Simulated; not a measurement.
# Ti3Ge2: one candidate of a structure search, part 2 of 2

Aim: relax a trial structure of Ti3Ge2 and see where it ends.

DFT PBE, scalar-relativistic, plane waves, PAW. The steps go on from the part before.

## Step 6: Variant: hubbard.sites [{species: Ti, l: d, u_eff: 6.0}], hubbard.double_counting fll

input.yaml

```yaml
crystal:
  lattice:
    - [5.9701234721, 0.0, 0.0]
    - [0.0, 5.9701234721, 0.0]
    - [0.0, 0.0, 5.9701234721]
  atoms:
    - { symbol: Ti, position: [0.0, 0.5, 0.5] }
    - { symbol: Ti, position: [0.0, 0.5, 0.0] }
    - { symbol: Ti, position: [0.5, 0.0, 0.5] }
    - { symbol: Ti, position: [0.0, 0.0, 0.5] }
    - { symbol: Ti, position: [0.5, 0.0, 0.0] }
    - { symbol: Ti, position: [0.5, 0.5, 0.0] }
    - { symbol: Ge, position: [0.25, 0.25, 0.25] }
    - { symbol: Ge, position: [0.25, 0.75, 0.75] }
    - { symbol: Ge, position: [0.75, 0.75, 0.25] }
    - { symbol: Ge, position: [0.75, 0.25, 0.75] }
basis:
  ecutwfc: 420
kpoints:
  mp_grid: { grid: [6, 6, 6] }
hamiltonian:
  xc: pbe
  hubbard: { sites: [{ species: Ti, l: d, u_eff: 6.0 }], double_counting: fll }
scf:
  occupations: { method: gaussian, width: 0.1 }
output:
  forces: true
  eigenvalues: true
  stress: true
```

Launch:

```
> dft run input.yaml --threads 1 --pin off --max-ram 2560MiB --backend cpu --events-out ev --progress --plain --runs-dir out
```

Log:

```text
Warning: RAYON_NUM_THREADS=1 ignored (pool sized by the plan → 1); use --threads N
Ti: projections on atomic orbitals take those of the free atom [Ne] 3s2 3p6 3d2 4s2, of charge +0.00 (hamiltonian.pseudopotentials.projection_atoms); the dataset's partial waves leave at most 4.1e-7 of an orbital's norm unspanned inside its sphere
Ge: projections on atomic orbitals take those of the free atom [Ar] 3d10 4s2 4p2, of charge +0.00 (hamiltonian.pseudopotentials.projection_atoms); the dataset's partial waves leave at most 1.2e-6 of an orbital's norm unspanned inside its sphere
Engine: dft, x86_64-unknown-linux-gnu
Pseudopotentials: kind: paw
Pseudopotential: Ti, paw, valence charge 12, recommended cutoff 420 eV (normal), Ti.paw
Pseudopotential: Ge, paw, valence charge 14, recommended cutoff 420 eV (normal), Ge.paw
Functional definition: PBE
  parameter kappa = 0.804
  parameter beta = 0.06672455060314922
  exchange = pbe_x(kappa = kappa, mu = beta*pi^2/3)
  correlation = pbe_c(beta = beta)
Crystal: 10 atoms, lattice volume = 212.789 Å³
Basis set: ecut = 420 eV, 4139 PW (Γ), exchange–correlation on 80×80×80 points (8 copies of the dense FFT grid, shifted against one another)
Bands: 77, of which v1, the nominal top of the filled ones, is band 64 counted from 1 (63 counted from 0)
Symmetry: 48 space group operations
Space group: Pn-3m (ITA 224), of the structure as read, at distance tolerance 6.0e-5 Å
k-points: 20 of 216
Non-local potential: Ti, projectors of the file, l = 0: 3, l = 1: 2, l = 2: 3, l = 3: 1
Non-local potential: Ge, projectors of the file, l = 0: 2, l = 1: 2, l = 2: 3, l = 3: 1
PAW form: soft (Blöchl's): semilocal exchange-correlation on the pseudo side does not see the compensation charge
PAW one-centre angular grid: Ti, 590 points (default); XC on 64 Gauss nodes
PAW one-centre angular grid: Ge, 590 points (default); XC on 64 Gauss nodes
Initial density: superposition of atomic densities (chi_scale 0.1, normalization cell, long waves of neutral atoms under a Hubbard term (reshape's long-wave potential 0.00 eV rms, cloud 2.80 Å wide))
Initial wavefunctions: pseudopotential atomic-orbital guess
Functional: x = pbe(κ = 0.804, μ = 0.2195149727645171), c = pbe(β = 0.06672455060314922)
SCF iter   1: F=—  HF=-32143.897762 eV  |F-HF|=—  |Δ(HF+E_count)|=         —  Δρ=6.00e-2  dr2=8.22e0  ethr=3.10e-3  ⟨swp⟩=6.5  Hψ=6015  notcnv=0
preconditioner: auto → Kerker (q_TF=auto, 2.507 Å⁻¹)  [metal: Δε(μ)=0.012 eV  Ē_g=4.961 eV  σ=0.100 eV  W_gap=0.07  n_scr=56 (ndim 8)  ℏωp=16.1 eV  f_vac=0.000  D(μ)=13.03/eV (n_scr^D=146)]
SCF iter   2: F=—  HF=-32144.402034 eV  |F-HF|=—  |Δ(HF+E_count)|=   5.04e-1  Δρ=3.66e-2  dr2=2.81e0  ethr=3.10e-3  ⟨swp⟩=4.0  Hψ=3517  notcnv=0  defer=116
SCF iter   3: F=—  HF=-32146.268835 eV  |F-HF|=—  |Δ(HF+E_count)|=    1.87e0  Δρ=2.11e-2  dr2=1.10e0  ethr=2.19e-3  ⟨swp⟩=2.9  Hψ=2279  notcnv=0  defer=121
SCF iter   4: F=—  HF=-32146.797084 eV  |F-HF|=—  |Δ(HF+E_count)|=   5.28e-1  Δρ=6.11e-3  dr2=1.35e-1  ethr=8.60e-4  ⟨swp⟩=3.2  Hψ=2570  notcnv=0  defer=126
SCF iter   5: F=—  HF=-32146.804440 eV  |F-HF|=—  |Δ(HF+E_count)|=   7.36e-3  Δρ=2.32e-3  dr2=1.85e-2  ethr=1.06e-4  ⟨swp⟩=2.9  Hψ=2792  notcnv=0  defer=122
SCF iter   6: F=—  HF=-32146.803620 eV  |F-HF|=—  |Δ(HF+E_count)|=   8.21e-4  Δρ=1.09e-3  dr2=2.71e-3  ethr=1.45e-5  ⟨swp⟩=2.0  Hψ=2221  notcnv=0  defer=122
SCF iter   7: F=—  HF=-32146.802599 eV  |F-HF|=—  |Δ(HF+E_count)|=   1.02e-3  Δρ=6.18e-4  dr2=1.44e-3  ethr=2.12e-6  ⟨swp⟩=2.0  Hψ=2221  notcnv=0  defer=122
SCF iter   8: F=—  HF=-32146.802568 eV  |F-HF|=—  |Δ(HF+E_count)|=   3.09e-5  Δρ=1.90e-4  dr2=1.40e-4  ethr=1.12e-6  ⟨swp⟩=2.0  Hψ=2222  notcnv=0  defer=122
SCF iter   9: F=—  HF=-32146.802593 eV  |F-HF|=—  |Δ(HF+E_count)|=   2.53e-5  Δρ=6.18e-5  dr2=6.56e-6  ethr=1.09e-7  ⟨swp⟩=2.0  Hψ=1874  notcnv=0  defer=122
SCF iter  10: F=—  HF=-32146.802604 eV  |F-HF|=—  |Δ(HF+E_count)|=   1.10e-5  Δρ=1.59e-5  dr2=9.10e-7  ethr=5.12e-9  ⟨swp⟩=2.2  Hψ=2161  notcnv=0  defer=122
SCF iter  11: F=—  HF=-32146.802605 eV  |F-HF|=—  |Δ(HF+E_count)|=   3.89e-7  Δρ=7.76e-6  dr2=2.91e-7  ethr=7.11e-10  ⟨swp⟩=2.2  Hψ=1998  notcnv=0  defer=122
SCF iter  12: F=-32146.802605 eV  HF=-32146.802605 eV  |F-HF|=3.13e-9  |Δ(HF+E_count)|=   2.51e-8  Δρ=2.39e-6  dr2=2.12e-8  ethr=7.81e-11  ⟨swp⟩=12.0  Hψ=6447  notcnv=0
SCF 1 converged in 12 iterations: F = -32146.802605 eV  dr2 = 2.12e-8
SCF converged after 12 iterations
Free energy (F): -32146.802605 eV
Harris-Foulkes:  -32146.802605 eV  (|F-HF|=3.13e-9)
Internal energy: -32146.792041 eV  (E = F + TS)
E sigma→0 (E₀):  -32146.797323 eV
Entropy (-TS):   -0.010564 eV (-1.056 meV/atom)
Fermi energy:    10.101652 eV
--- Per-component energies (eV) ---
  E_band       = -1723.085933
  E_kinetic    = 2075.650963
  E_local      = -16194.460102  (includes V_loc(G=0)·N_el)
  E_nonlocal   = 1719.621741
  E_hartree    = 6964.714326
  E_xc         = -888.815844
  E_vxc        = -991.986091  (∫ρ·V_xc dr)
  E_hubbard    = 25.428612  (on-site DFT+U / exact-exchange correction)
  E_vhub       = 4.495419  (the Hubbard potential's part of the band-sum identity)
  E_paw        = -14358.518407  (= ΣΔE_a)
  E_vpaw       = -2265.832148  (= ΣTr[D̂ρ^β])
  E_aug_tail   = 0.001654  (compensation charges beyond the density's cutoff)
  E_ewald      = -11490.414984
  E_smearing   = -0.010564  (= −TS)
  E_closure    = -0.000000  (closes the sum)
  Σ components = -32146.802605   (vs F -32146.802605, Δ=0.00e0)
--- Forces (eV/Å), atoms counted from 1 ---
  atom   1  Ti     0.00000000    -0.00000000    -0.00000000
  atom   2  Ti     0.00000000    -0.00000000    -0.00000000
  atom   3  Ti     0.00000000     0.00000000     0.00000000
  atom   4  Ti    -0.00000000    -0.00000000    -0.00000000
  atom   5  Ti     0.00000000    -0.00000000     0.00000000
  atom   6  Ti    -0.00000000    -0.00000000    -0.00000000
  atom   7  Ge     0.00000000    -0.00000000    -0.00000000
  atom   8  Ge     0.00000000    -0.00000000     0.00000000
  atom   9  Ge     0.00000000    -0.00000000    -0.00000000
  atom  10  Ge     0.00000000    -0.00000000     0.00000000
  max |Σ_I F_I| component: 1.04e-17 eV/Å
--- Stress (GPa, compression-positive) ---
        9.323978       0.000000       0.000000
        0.000000       9.323978       0.000000
        0.000000       0.000000       9.323978
  P = ⅓ Tr σ = 9.3240 GPa (93.240 kbar)
--- Band table (eV; the first three rows and the last of 20) ---
  k-point 0: bands = ["-48.2122", "-48.2034", "-48.2034", "-48.1727", "-48.1727", "-48.1496", "-25.0069", "-25.0069", "-25.0069", "-25.0032", "-25.0032", "-25.0032", "-24.2586", "-24.2586", "-24.2586", "-24.2538", "-24.2538", "-24.2538", "-23.9836", "-23.9836", "-23.9836", "-23.9817", "-23.9817", "-23.9817", "-13.4131", "-13.4131", "-13.4020", "-13.4020", "-13.4020", "-13.4005", "-13.4005", "-13.4005", "-13.3775", "-13.3728", "-13.3728", "-13.3728", "-13.3695", "-13.3695", "-13.3674", "-13.3674", "-13.3674", "-13.3664", "-13.3664", "-13.3664", "0.2968", "2.1737", "2.1737", "2.1737", "5.3575", "5.3575", "7.1425", "7.4446", "7.4446", "7.5376", "8.3510", "8.3510", "8.3510", "8.5763", "8.5763", "8.5763", "9.7277", "9.7277", "9.7277", "9.9172", "9.9172", "9.9172", "10.9454", "11.2021", "11.3286", "11.3286", "12.1514", "12.1514", "12.1514", "12.2856", "12.2856", "12.2856", "12.3290"]
  k-point 1: bands = ["-48.2111", "-48.2035", "-48.2012", "-48.1747", "-48.1716", "-48.1514", "-25.0066", "-25.0066", "-25.0066", "-25.0034", "-25.0030", "-25.0030", "-24.2585", "-24.2585", "-24.2538", "-24.2538", "-24.2406", "-24.2362", "-24.0022", "-24.0008", "-23.9837", "-23.9837", "-23.9816", "-23.9816", "-13.4124", "-13.4122", "-13.4027", "-13.4019", "-13.4019", "-13.4013", "-13.4006", "-13.4006", "-13.3772", "-13.3731", "-13.3727", "-13.3727", "-13.3694", "-13.3693", "-13.3676", "-13.3674", "-13.3674", "-13.3666", "-13.3665", "-13.3665", "0.3921", "1.9959", "2.1938", "2.1938", "5.4954", "5.5222", "7.2415", "7.3486", "7.3713", "7.5710", "8.3028", "8.3583", "8.3583", "8.4011", "8.5149", "8.5149", "9.3972", "9.4412", "9.4412", "9.7702", "10.2893", "10.2893", "11.1344", "11.1787", "11.3092", "11.5692", "12.1235", "12.1235", "12.1413", "12.2063", "12.3809", "12.3809", "12.3870"]
  k-point 2: bands = ["-48.2084", "-48.2042", "-48.1954", "-48.1800", "-48.1680", "-48.1562", "-25.0062", "-25.0062", "-25.0059", "-25.0041", "-25.0027", "-25.0027", "-24.2582", "-24.2582", "-24.2538", "-24.2538", "-24.1910", "-24.1877", "-24.0526", "-24.0525", "-23.9839", "-23.9839", "-23.9815", "-23.9815", "-13.4104", "-13.4099", "-13.4048", "-13.4036", "-13.4017", "-13.4017", "-13.4009", "-13.4009", "-13.3763", "-13.3739", "-13.3725", "-13.3725", "-13.3691", "-13.3687", "-13.3681", "-13.3674", "-13.3674", "-13.3672", "-13.3666", "-13.3666", "0.6667", "1.5706", "2.2326", "2.2326", "5.8852", "5.9400", "7.0077", "7.0225", "7.5287", "7.6673", "8.0684", "8.3073", "8.3073", "8.3085", "8.4662", "8.4662", "8.9032", "9.2350", "9.2350", "9.4352", "10.6629", "10.6629", "11.1668", "11.2595", "11.4316", "12.0497", "12.1215", "12.1227", "12.1238", "12.1238", "12.1433", "12.4795", "12.5316"]
  k-point 19: bands = ["-48.1842", "-48.1842", "-48.1842", "-48.1842", "-48.1842", "-48.1842", "-25.0133", "-25.0047", "-25.0014", "-25.0014", "-25.0007", "-25.0007", "-24.1253", "-24.1253", "-24.1253", "-24.1206", "-24.1206", "-24.1206", "-24.1204", "-24.1204", "-24.1204", "-24.1189", "-24.1189", "-24.1189", "-13.4093", "-13.4093", "-13.4093", "-13.4014", "-13.4014", "-13.4014", "-13.4013", "-13.4013", "-13.3762", "-13.3728", "-13.3728", "-13.3728", "-13.3684", "-13.3684", "-13.3684", "-13.3674", "-13.3674", "-13.3673", "-13.3673", "-13.3673", "1.6980", "1.6980", "1.6980", "1.9556", "5.8526", "5.8526", "5.8526", "6.8692", "7.4929", "7.4929", "7.4929", "8.4214", "8.4214", "8.4214", "8.9255", "8.9255", "9.6035", "9.6035", "9.6035", "10.2133", "10.2133", "10.2133", "11.4435", "11.4435", "11.4435", "11.7713", "11.7713", "11.7713", "12.0282", "12.0282", "12.0282", "12.0796", "12.0796"]
Occupation matrices written to <dir>
```

Run time: 68 s. Hardware: 1 thread of AMD EPYC (Zen 3), shared host; peak memory 0.82 GiB.

```csv
run,ending,energy change,pressure (GPa),gap (eV),force (eV/Å),cycles,time
step 5,converged,0,0.0,0.00,0.00,-,3.1 min
variant,converged,+3.13 eV/atom (Hubbard term changed: no physical gain or loss),9.3,0.00,0.00,12,68 s
```

Changing the Hubbard U and double counting of the Hubbard term moves the energy by +3.13 eV/atom, and the pressure goes from 0.0 to 9.3 GPa. The U term adds an energy of its own, so the shift says nothing about which run is better.

## Step 7: Outcome

The summary covers parts 1 to 2. Changes of volume or cell count from the first structure of part 1.

| quantity | value |
| --- | --- |
| symmetry at the end (tolerance 0.05 Å) | space group Pn-3m (No. 224) |
| conventional cell | a = 5.970 Å, b = 5.970 Å, c = 5.970 Å, α = 90.00°, β = 90.00°, γ = 90.00° |
| volume | 21.28 Å³/atom |
| energy over the elements | -0.01 eV/atom |
| gap on the mesh | none (metal) |

The space group Pn-3m (No. 224) is kept, and the volume per atom grows by 14.8 % from the first guess. The formation energy of this structure is too near zero to say whether it is bound against the elements. No finished test with a distortion of lower symmetry is shown, so the end may be a saddle point. Other magnetic orders were not searched.
